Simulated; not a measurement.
# Sn2SeS (ordered alloy on rocksalt lattice): Wannier functions and tight-binding models

Where do the localised orbitals of Sn2SeS (ordered alloy on rocksalt lattice) sit, how far are they spread, and how do the settings change that? Plan: PBE, anion s p, 6×6×6; PBE, anion s p, 4×4×4; PBE, anion p, 6×6×6; PBE, all s p, disentangled, 6×6×6; r2SCAN, anion s p, 6×6×6; r2SCAN, all s p, disentangled, 6×6×6; r2SCAN, anion p, 6×6×6 (level, trial orbitals, Wannier mesh).

Computed with an electronic-structure code (plane waves, PAW, unless a step's input says otherwise).

2 further runs of the same task are left out: 2 that didn't finish.

## 1. The system as given

It takes space group R-3m (No. 166, trigonal). Conventional cell: a = 4.180 Å, b = 4.180 Å, c = 20.436 Å, α = 90.00°, β = 90.00°, γ = 120.00°. Around S (site symmetry -3m) lie 6 Sn at 2.92 Å. Se (site symmetry -3m) is surrounded by 6 Sn at 2.99 Å. Sn (site symmetry 3m) has 3 S at 2.92 Å and 3 Se at 2.99 Å as nearest neighbours.

As a file:

```xyz
4
Lattice="2.0902 1.2068 6.8119 -2.0902 1.2068 6.8119 0.0000 -2.4135 6.8119" Properties=species:S:1:pos:R:3 pbc="T T T"
S     2.0902    1.2068    6.8119
Se    0.0000    0.0000   10.2179
Sn    0.0000    0.0000    5.1772
Sn    0.0000    0.0000   15.2586
```

The cell was relaxed beforehand with r2SCAN; those runs aren't shown. No run includes spin-orbit coupling, which matters for Sn.

## 2. PBE, anion s p, 6×6×6

Input file input.yaml:

```yaml
crystal:
  lattice:
    - [2.0901542605, 1.206751125, 6.8119167978]
    - [-2.0901542605, 1.206751125, 6.8119167978]
    - [0.0, -2.41350225, 6.8119167978]
  atoms:
    - { symbol: S, position: [1.0, 0.0, 0.0] }
    - { symbol: Se, position: [0.5, 0.5, 0.5] }
    - { symbol: Sn, position: [0.2533390305, 0.2533390305, 0.2533390305] }
    - { symbol: Sn, position: [0.7466609695, 0.7466609695, 0.7466609695] }
kpoints:
  mp_grid: { grid: [6, 6, 6] }
  band_path:
    path:
      - [[0.0, 0.0, 0.0], [0.5, 0.5, 0.5], [0.8124112226092, 0.1875887773908, 0.5]]
      - [[0.5, -0.1875887773908, 0.1875887773908], [0.5, -1.692070913225e-16, -1.919159472877e-16], [0.0, 0.0, 0.0], [0.3437943886954, -0.3437943886954, 3.131360016649e-18]]
      - [[0.6562056113046, -3.791991936279e-17, 0.3437943886954], [0.5, 9.014601695994e-17, 0.5], [0.0, 0.0, 0.0]]
    npoints: 10
hamiltonian:
  xc: pbe
scf:
  occupations: { method: fermi_dirac, width: 0.02 }
  n_extra_bands: 6
output:
  forces: false
  stress: false
  eigenvalues: true
  wannier:
    kmesh: [6, 6, 6]
    projections:
      - { species: S, l: s, shell: 3 }
      - { species: S, l: p, shell: 3 }
      - { species: Se, l: s, shell: 4 }
      - { species: Se, l: p, shell: 4 }
    minimise: true
    write_hr: true
    conv_tol: 1.0e-08
    max_iter: 3000
  write_density: true
  write_potential: true
  elf: true
  volumetric_format: npy
```

The run is started by

```console
$ dft run input.yaml --threads 4 --pin off --max-ram 3686MiB --backend cpu --events-out ev --progress --plain --runs-dir out
```

What it wrote:

```text
Warning: RAYON_NUM_THREADS=4 ignored (pool sized by the plan → 4); use --threads N
basis.fft_grid_basis auto: the FFT boxes are laid along the combinations [[1, -1, 0], [0, 1, 0], [0, -1, 1]] of the cell's own vectors, 4.180, 7.227 and 4.180 Å long. The dense box has 30×50×30 points. Along the cell's own vectors, as sized, it would have 50×50×50, 2.78 times as many. Of the 12 symmetry operations that the crystal satisfies within crystal.symmetry.tolerance (time reversal apart; of a slab, those that keep its plane) the dense box along the cell's own vectors carries 12, and the one as laid loses 8 of those. basis.fft_grid_basis: typed keeps the cell's own vectors: state it where this run's energies or levels are differenced outside the engine with another run's, or held beside a run that keeps those vectors. Those combinations have planes normal to reciprocal vector 3, as the cell's own vectors have. Each planar average written beside output.write_density, output.write_potential has a row for each plane of the box: 30. The volumetric files lie along those combinations, not along the cell's own vectors: a cube or XSF file states them, and fields.json those of NumPy files.
scf.n_extra_bands = 6 over 25 filled bands (N_el = 50.0): the run solves 31 bands
Engine: dft, aarch64-unknown-linux-gnu
Pseudopotentials: kind: paw
Pseudopotential: S, paw, valence charge 6, recommended cutoff 420 eV (normal), S.paw
Pseudopotential: Se, paw, valence charge 16, recommended cutoff 420 eV (normal), Se.paw
Pseudopotential: Sn, paw, valence charge 14, recommended cutoff 420 eV (normal), Sn.paw
Functional definition: PBE
  parameter kappa = 0.804
  parameter beta = 0.06672455060314922
  exchange = pbe_x(kappa = kappa, mu = beta*pi^2/3)
  correlation = pbe_c(beta = beta)
Crystal: 4 atoms, lattice volume = 103.090 Å³
Basis set: ecut = 420 eV, 1973 PW (Γ), FFT grids on a1−a2, a2, −a2+a3
Bands: 31, of which v1, the nominal top of the filled ones, is band 25 counted from 1 (24 counted from 0)
Symmetry: 12 space group operations
Space group: R-3m (ITA 166), of the structure as read, at distance tolerance 4.7e-5 Å
k-points: 32 of 216
Non-local potential: S, projectors of the file, l = 0: 2, l = 1: 2, l = 2: 2
Non-local potential: Se, projectors of the file, l = 0: 2, l = 1: 2, l = 2: 3, l = 3: 1
Non-local potential: Sn, projectors of the file, l = 0: 2, l = 1: 2, l = 2: 2, l = 3: 2
PAW form: soft (Blöchl's): semilocal exchange-correlation on the pseudo side does not see the compensation charge
PAW one-centre angular grid: S, 110 points (default); XC on 64 Gauss nodes
PAW one-centre angular grid: Se, 590 points (default); XC on 64 Gauss nodes
PAW one-centre angular grid: Sn, 590 points (default); XC on 64 Gauss nodes
Initial density: superposition of atomic densities (neutral atoms: chi_scale 0, normalization atom), corrected by the library's trained network
Initial wavefunctions: pseudopotential atomic-orbital guess
Functional: x = pbe(κ = 0.804, μ = 0.2195149727645171), c = pbe(β = 0.06672455060314922)
SCF iter   1: F=—  HF=-18421.253007 eV  |F-HF|=—  |Δ(HF+E_count)|=         —  Δρ=8.53e-4  dr2=2.02e-3  ethr=1.77e-3  ⟨swp⟩=8.0  Hψ=4564  notcnv=0
preconditioner: auto → Resta (q_TF=auto, 2.418 Å⁻¹)  ε∞=2.9  [insulator: Δε(μ)=0.566 eV  Ē_g=16.688 eV  σ=0.020 eV  W_gap=1.00  n_scr=28 (ndim 8)  ℏωp=23.1 eV  f_vac=0.003  D(μ)=0.00/eV (n_scr^D=0)  ε∞_Penn≈2.9]
SCF iter   2: F=—  HF=-18421.251483 eV  |F-HF|=—  |Δ(HF+E_count)|=   1.52e-3  Δρ=4.73e-4  dr2=5.39e-4  ethr=4.04e-6  ⟨swp⟩=2.2  Hψ=2051  notcnv=0  defer=27
SCF iter   3: F=—  HF=-18421.251480 eV  |F-HF|=—  |Δ(HF+E_count)|=   3.10e-6  Δρ=1.92e-4  dr2=2.98e-5  ethr=1.08e-6  ⟨swp⟩=2.0  Hψ=1743  notcnv=0  defer=27
SCF iter   4: F=—  HF=-18421.251463 eV  |F-HF|=—  |Δ(HF+E_count)|=   1.72e-5  Δρ=8.27e-5  dr2=5.35e-6  ethr=5.95e-8  ⟨swp⟩=2.0  Hψ=1744  notcnv=0  defer=27
SCF iter   5: F=—  HF=-18421.251462 eV  |F-HF|=—  |Δ(HF+E_count)|=   7.17e-7  Δρ=1.51e-5  dr2=2.80e-7  ethr=1.07e-8  ⟨swp⟩=2.0  Hψ=1589  notcnv=0  defer=27
SCF iter   6: F=-18421.251462 eV  HF=-18421.251462 eV  |F-HF|=3.67e-8  |Δ(HF+E_count)|=   1.42e-7  Δρ=7.74e-6  dr2=5.12e-8  ethr=2.00e-10  ⟨swp⟩=6.8  Hψ=3760  notcnv=0
SCF 1 converged in 6 iterations: F = -18421.251462 eV  dr2 = 5.12e-8
NSCF: frozen V_eff on 73 k-points
NSCF: frozen V_eff on 35 k-points
the Wannier pass solved 35 of the 216 points of its mesh, and has the states at the others by symmetry: states obtained by the crystal's operations at points that were solved too leave a residual of 1.75e-13 eV (read by the count's bands and the next), within 8.33e-6 eV
SCF converged after 6 iterations
Free energy (F): -18421.251462 eV
Harris-Foulkes:  -18421.251462 eV  (|F-HF|=3.67e-8)
Internal energy: -18421.251462 eV  (E = F + TS)
E sigma→0 (E₀):  -18421.251462 eV
Entropy (-TS):   -0.000000 eV (-0.000 meV/atom)
Fermi energy:    9.190085 eV
--- Per-component energies (eV) ---
  E_band       = -577.734437
  E_kinetic    = 594.208580
  E_local      = -4587.695092  (includes V_loc(G=0)·N_el)
  E_nonlocal   = -632.880765
  E_hartree    = 2455.764341
  E_xc         = -968.133347
  E_vxc        = -378.950571  (∫ρ·V_xc dr)
  E_paw        = -10776.462386  (= ΣΔE_a)
  E_vpaw       = -483.953987  (= ΣTr[D̂ρ^β])
  E_aug_tail   = -0.000618  (compensation charges beyond the density's cutoff)
  E_ewald      = -4506.052174
  E_smearing   = -0.000000  (= −TS)
  E_closure    = -0.000000  (closes the sum)
  Σ components = -18421.251462   (vs F -18421.251462, Δ=0.00e0)
--- Band table (eV; the first three rows and the last of 32) ---
  k-point 0: bands = ["-38.7982", "-38.7966", "-38.7966", "-38.7873", "-38.7873", "-12.7269", "-12.7269", "-12.7215", "-12.7215", "-12.7185", "-12.7161", "-12.7148", "-12.7148", "-12.7022", "-12.7022", "-5.0364", "-4.0000", "0.7695", "3.9585", "6.3389", "6.3389", "6.5270", "6.9392", "6.9392", "8.9098", "9.5229", "10.2433", "10.2433", "13.4817", "13.4817", "13.4955"]
  k-point 1: bands = ["-38.7982", "-38.7966", "-38.7966", "-38.7873", "-38.7873", "-12.7300", "-12.7226", "-12.7219", "-12.7184", "-12.7184", "-12.7155", "-12.7138", "-12.7135", "-12.7058", "-12.7030", "-4.8474", "-3.9068", "1.0472", "3.0793", "5.2998", "6.1050", "6.3881", "6.6192", "7.5578", "7.9757", "10.1745", "10.8502", "11.3683", "12.4533", "12.8699", "12.9590"]
  k-point 2: bands = ["-38.7982", "-38.7967", "-38.7966", "-38.7873", "-38.7872", "-12.7361", "-12.7273", "-12.7220", "-12.7173", "-12.7143", "-12.7141", "-12.7090", "-12.7074", "-12.7064", "-12.7038", "-4.3648", "-3.7474", "1.5403", "1.9783", "3.9776", "5.7003", "5.9691", "6.1515", "6.9915", "7.5890", "10.6028", "11.4633", "11.7988", "12.3748", "12.4844", "13.7303"]
  k-point 31: bands = ["-38.7982", "-38.7966", "-38.7966", "-38.7873", "-38.7873", "-12.7234", "-12.7234", "-12.7216", "-12.7216", "-12.7178", "-12.7167", "-12.7129", "-12.7129", "-12.7076", "-12.7076", "-4.6720", "-4.5130", "2.1302", "2.2130", "6.3364", "6.3364", "6.8730", "6.8730", "7.8323", "7.8788", "11.1417", "11.1856", "11.3474", "11.3474", "11.5949", "11.5949"]
Wannier search: line search 1 of at most 3000: gauge-dependent spread (as the search counts it) 4.9631338 Å², largest recent change 2.3e-1 Å² and fall left 3.1e-4 Å² against conv_tol 1.0e-8 Å², 0 stops escaped
```

Wall time 4.5 s (4 threads of Arm Neoverse V2, shared host); peak memory 0.56 GiB.

wannier.win, as written (k points left out):

```
! dft wannier90 interface
! projections by site (counted from 0) and shell: 0 3S, 0 3P, 1 4S, 1 4P
! states of the run's bands (counted from 1): 16-17, combinations of 18-25
! their least projectability: 0.6689
num_bands = 8
num_wann  = 8
num_iter  = 2000
conv_tol = 1e-8
conv_window = 5
guiding_centres = true
write_hr = true

begin unit_cell_cart
Ang
  2.09015426054545  1.2067511249737595  6.8119167978
  -2.09015426054545  1.2067511249737595  6.8119167978
  0.0  -2.413502249947518  6.8119167978
end unit_cell_cart

begin atoms_frac
S  1.0  0.0  0.0
Se  0.5  0.5  0.5
Sn  0.2533390305  0.2533390305  0.2533390305
Sn  0.7466609695  0.7466609695  0.7466609695
end atoms_frac

mp_grid = 6 6 6
```

wannier.win names the bands that the functions span: 16-17, combinations of 18-25 (counted from 1; 25 are filled). Combinations are drawn from entangled bands, so such a model needn't follow any one band.

The head of wannier.spreads.toml:

```toml
omega_i_ang2 = 19.212303425818845
omega_d_ang2 = 0.002707226567575324
omega_od_ang2 = 2.734646804443356
omega_total_ang2 = 21.949657456829776
least_projectability = 0.6689015155354411
b_vectors_match_mmn = true
n_iter = 37
converged = true
rejected_fitted_steps = 0
```

The functions (centres in Å, on-site energies from the highest level of the last filled band):

| n | x | y | z | spread (Å²) | on-site (eV) | nearest atoms | distance (Å) |
| --- | --- | --- | --- | --- | --- | --- | --- |
| 1 | 1.643 | 1.465 | 6.994 | 2.578 | -6.444 | S1 | 0.55 |
| 2 | 2.090 | 1.207 | 6.269 | 2.584 | -6.495 | S1 | 0.54 |
| 3 | 2.537 | 1.465 | 6.994 | 2.578 | -6.444 | S1 | 0.55 |
| 4 | 2.090 | 0.691 | 6.994 | 2.578 | -6.444 | S1 | 0.55 |
| 5 | 0.459 | 0.265 | 10.411 | 2.893 | -6.296 | Se2 | 0.56 |
| 6 | 0.000 | 0.000 | 9.643 | 2.952 | -6.646 | Se2 | 0.57 |
| 7 | -0.459 | 0.265 | 10.411 | 2.893 | -6.296 | Se2 | 0.56 |
| 8 | 0.000 | -0.531 | 10.411 | 2.893 | -6.296 | Se2 | 0.56 |

The largest hoppings ⟨m, 0|H|n, R⟩, one of each Hermitian pair (signs follow the phases of the functions):

| m | n | R | distance (Å) | t (eV) |
| --- | --- | --- | --- | --- |
| 6 | 8 | 0 0 0 | 0.93 | -2.286 |
| 6 | 7 | 0 0 0 | 0.93 | -2.286 |
| 5 | 6 | 0 0 0 | 0.93 | 2.286 |
| 5 | 8 | 0 0 0 | 0.92 | 2.236 |
| 7 | 8 | 0 0 0 | 0.92 | -2.236 |
| 5 | 7 | 0 0 0 | 0.92 | 2.236 |
| 1 | 2 | 0 0 0 | 0.89 | 2.231 |
| 2 | 4 | 0 0 0 | 0.89 | -2.231 |

Interpolated bands at the corners of the path, eV from the highest level of the last filled band:

| point | e1 | e2 | e3 | e4 | e5 | e6 | e7 | e8 |
| --- | --- | --- | --- | --- | --- | --- | --- | --- |
| Γ | -14.12 | -13.09 | -8.32 | -2.75 | -2.75 | -2.56 | -2.15 | -2.15 |
| T | -13.76 | -13.60 | -6.43 | -5.63 | -2.75 | -2.75 | -2.21 | -2.21 |
| H_2 | -12.94 | -12.76 | -5.43 | -5.34 | -4.91 | -4.79 | -3.45 | -3.30 |
| H_0 | -12.94 | -12.76 | -5.43 | -5.34 | -4.91 | -4.79 | -3.45 | -3.30 |
| L | -13.04 | -12.86 | -6.34 | -6.32 | -4.34 | -4.23 | -3.56 | -3.13 |
| Γ | -14.12 | -13.09 | -8.32 | -2.75 | -2.75 | -2.56 | -2.15 | -2.15 |
| S_0 | -12.94 | -12.75 | -5.81 | -5.22 | -5.13 | -4.50 | -3.29 | -3.17 |
| S_2 | -12.94 | -12.75 | -5.81 | -5.22 | -5.13 | -4.50 | -3.29 | -3.17 |
| F | -13.12 | -12.76 | -8.34 | -5.83 | -4.01 | -3.97 | -2.33 | -2.30 |
| Γ | -14.12 | -13.09 | -8.32 | -2.75 | -2.75 | -2.56 | -2.15 | -2.15 |

Along the path each interpolated band stays within 0.02, 0.01, 1.49, 1.71, 0.72, 0.33, 0.56, 0.73 eV of the nearest computed level, from the lowest band up.

Misses of an eV or more mean that the model does not follow those bands.

Axes a, b and c in the maps are those of this run's conventional cell (a, b, c = 4.180, 4.180, 20.436 Å).

Density in a lattice plane of the grid's cell (edges 4.18 and 20.44 Å, at 0.000 of the third edge), which holds S and Se and Sn.

Ten even steps from '0' (-0.01 e/Å³) to '9' (37.81 e/Å³):
```
000000
000000
000000
000000
400000
000000
000000
000000
000000
900000
000000
000000
000000
000000
400000
000000
000000
000000
000000
000000
```
Columns run along the first of these edges and rows up along the second, over one cell in 6 and 20 even steps from the bottom left corner. Atoms in the plane (fractional): S at (0.00, 0.00), Se at (0.00, 0.50), Sn at (0.00, 0.25), Sn at (0.00, 0.75).

ELF in the same plane.

Values, 12 rows by 6 columns:
```
0.17 0.11 0.25 0.31 0.25 0.11
0.09 0.13 0.53 0.69 0.53 0.13
0.00 0.26 0.25 0.06 0.25 0.26
0.15 0.13 0.44 0.67 0.44 0.13
0.23 0.15 0.25 0.30 0.25 0.15
0.09 0.75 0.53 0.06 0.53 0.75
0.23 0.15 0.25 0.30 0.25 0.15
0.15 0.13 0.44 0.67 0.44 0.13
0.00 0.26 0.25 0.06 0.25 0.26
0.09 0.13 0.53 0.69 0.53 0.13
0.17 0.11 0.25 0.31 0.25 0.11
0.02 0.81 0.45 0.06 0.45 0.81
```
Columns run along the first of these edges and rows up along the second, over one cell in 6 and 12 even steps from the bottom left corner. Atoms in the plane (fractional): S at (0.00, 0.00), Se at (0.00, 0.50), Sn at (0.00, 0.25), Sn at (0.00, 0.75).

Both are smooth fields of the valence electrons: close to the nuclei they are not physical.

Maxima of ELF outside the ion cores: 0.86 in the shell around S, 0.8 Å from S; 0.80 in the shell around Se, 0.9 Å from Se.

## 3. PBE, anion s p, 4×4×4

Changes to input.yaml since step 2:

```diff
@@ -28,3 +28,3 @@
   wannier:
-    kmesh: [6, 6, 6]
+    kmesh: [4, 4, 4]
     projections:
@@ -38,5 +38 @@
     max_iter: 3000
-  write_density: true
-  write_potential: true
-  elf: true
-  volumetric_format: npy
```

The run is started by

```console
$ dft run input.yaml --threads 4 --pin off --max-ram 3686MiB --backend cpu --events-out ev --progress --plain --runs-dir out
```

What it wrote, shortened:

```text
Warning: RAYON_NUM_THREADS=4 ignored (pool sized by the plan → 4); use --threads N
[...]
scf.n_extra_bands = 6 over 25 filled bands (N_el = 50.0): the run solves 31 bands
[...]
Pseudopotentials: kind: paw
Pseudopotential: S, paw, valence charge 6, recommended cutoff 420 eV (normal), S.paw
Pseudopotential: Se, paw, valence charge 16, recommended cutoff 420 eV (normal), Se.paw
Pseudopotential: Sn, paw, valence charge 14, recommended cutoff 420 eV (normal), Sn.paw
[...]
SCF converged after 6 iterations
Free energy (F): -18421.251462 eV
[...]
E sigma→0 (E₀):  -18421.251462 eV
Entropy (-TS):   -0.000000 eV (-0.000 meV/atom)
Fermi energy:    9.190085 eV
[...]
--- Band table (eV; the first three rows and the last of 32) ---
[...]
Wannier search: line search 1 of at most 3000: gauge-dependent spread (as the search counts it) 4.8816445 Å², largest recent change 1.7e-1 Å² and fall left 5.3e-4 Å² against conv_tol 1.0e-8 Å², 0 stops escaped
```

It took 3 s on 4 threads of Arm Neoverse V2, shared host; peak memory 0.44 GiB.

wannier.win names the bands that the functions span: 16-17, combinations of 18-25 (counted from 1; 25 are filled). Combinations are drawn from entangled bands, so such a model needn't follow any one band.

The head of wannier.spreads.toml:

```toml
omega_i_ang2 = 16.700337522177136
omega_d_ang2 = 0.004213115629218732
omega_od_ang2 = 2.7721831178686003
omega_total_ang2 = 19.476733755674957
least_projectability = 0.6689016484172388
b_vectors_match_mmn = true
n_iter = 39
converged = true
rejected_fitted_steps = 0
```

The functions (centres in Å, on-site energies from the highest level of the last filled band):

| n | x | y | z | spread (Å²) | on-site (eV) | nearest atoms | distance (Å) |
| --- | --- | --- | --- | --- | --- | --- | --- |
| 1 | 2.090 | 1.207 | 7.369 | 2.335 | -6.618 | S1 | 0.56 |
| 2 | 1.634 | 0.943 | 6.624 | 2.309 | -6.434 | S1 | 0.56 |
| 3 | 2.546 | 0.943 | 6.624 | 2.309 | -6.434 | S1 | 0.56 |
| 4 | 2.090 | 1.733 | 6.624 | 2.309 | -6.434 | S1 | 0.56 |
| 5 | 0.470 | -0.271 | 10.017 | 2.572 | -6.294 | Se2 | 0.58 |
| 6 | 0.000 | 0.000 | 10.812 | 2.499 | -6.867 | Se2 | 0.59 |
| 7 | -0.470 | -0.271 | 10.017 | 2.572 | -6.294 | Se2 | 0.58 |
| 8 | 0.000 | 0.542 | 10.017 | 2.572 | -6.294 | Se2 | 0.58 |

Along the path each interpolated band stays within 0.04, 0.02, 1.48, 1.58, 0.70, 0.36, 0.64, 0.90 eV of the nearest computed level, from the lowest band up.

Misses of an eV or more mean that the model does not follow those bands.

[end of part 1 of 4]
